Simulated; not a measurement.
Debugging a rigid scan of one bond length of CH6BNTe, SMILES NCB[TeH] (the DFT code, driven from Python).

The script, `scan_ch6bnte.py`:
```python
"""Potential curve of CH6BNTe along one bond."""

import warnings

import dft
import numpy as np

GEOMETRY = """
N    -1.03490    0.95370   -0.49200
C    -0.42300   -0.29460   -0.64760
B     1.05930   -0.18030   -0.17720
Te    1.89300   -1.40580    1.51930
H    -2.02890    0.91020   -0.95630
H    -1.24140    1.19250    0.51410
H    -0.39710   -0.59520   -1.71070
H    -0.91250   -1.04780   -0.05690
H     1.83180    0.59240   -0.65110
H     1.33690   -0.17620    2.66130
"""

warnings.simplefilter("ignore", dft.DeckWarning)

ch6bnte = dft.Crystal.molecule()
for line in GEOMETRY.strip().splitlines():
    symbol, *xyz = line.split()
    ch6bnte = ch6bnte.atom(symbol, [float(v) for v in xyz])

symbols = [site.symbol for site in ch6bnte.cartesian_sites]
start = np.array([site.position_ang for site in ch6bnte.cartesian_sites])
axis = (start[3] - start[2]) / np.linalg.norm(start[3] - start[2])
moving = [3, 9]
lengths, energies = [1.91, 2.07, 2.25, 2.48, 2.82, 3.38, 4.06, 4.96], []
for length in lengths:
    xyz = start.copy()
    xyz[moving] += (length - np.linalg.norm(start[3] - start[2])) * axis
    point = dft.Crystal.molecule()
    for symbol, place in zip(symbols, xyz):
        point = point.atom(symbol, place.tolist())
    job = (
        point.calculation()
        .basis(gaussian="def2-SVP")
        .functional("CAM-B3LYP")
        .occupations("fermi_dirac", width=0.1)
        .spin("collinear")
    )
    data = job.run(threads=1, backend="cpu").report
    energies.append(data["free_energy_ev"])
    print(f"r = {length:6.3f} A  E = {energies[-1]:.5f} eV  <S^2> = {abs(data['mean_field']['state']['spin_squared']):.3f}")

print("energy above the lowest point (eV):", [round(e - min(energies), 3) for e in energies])
```

```console
$ python scan_ch6bnte.py
Traceback (most recent call last):
  File "scan_ch6bnte.py", line 46, in <module>
    data = job.run(threads=1, backend="cpu").report
           ~~~~~~~^^^^^^^^^^^^^^^^^^^^^^^^^^
  ...
dft.RefusalError: invalid value for `basis.gaussian`: such a run doesn't read scf.occupations; remove what it names
```
(Library frames cut from the traceback.)

Find the fault and give the corrected script.

The fault: in this program a Gaussian-basis run takes no smearing. Mended:

```diff
--- before
+++ after
@@ -42,3 +42,2 @@
         .functional("CAM-B3LYP")
-        .occupations("fermi_dirac", width=0.1)
         .spin("collinear")
```

After the fix:

Running `python scan_ch6bnte.py` prints:
```text
r =  1.910 A  E = -10587.27568 eV  <S^2> = 0.000
r =  2.070 A  E = -10588.08530 eV  <S^2> = 0.000
r =  2.250 A  E = -10588.31298 eV  <S^2> = 0.000
r =  2.480 A  E = -10588.07895 eV  <S^2> = 0.000
r =  2.820 A  E = -10587.33551 eV  <S^2> = 0.000
r =  3.380 A  E = -10586.10955 eV  <S^2> = 0.331
r =  4.060 A  E = -10585.52255 eV  <S^2> = 0.826
r =  4.960 A  E = -10585.33109 eV  <S^2> = 0.981
energy above the lowest point (eV): [1.037, 0.228, 0.0, 0.234, 0.977, 2.203, 2.79, 2.982]
```

Total energies depend on the basis set; only differences at equal settings carry meaning. The rest of the molecule is held rigid at a force-field or estimated start geometry, and the basis set is modest; single-reference methods fail as a bond breaks. def2 sets replace the cores of elements past krypton by effective core potentials. The expectation value of S² is noticeably off S(S+1) in at least one run, so that state is spin-contaminated. The whole script took 2.1 min on 1 thread of Arm Neoverse V1, on a shared host, peak memory 0.41 GiB.
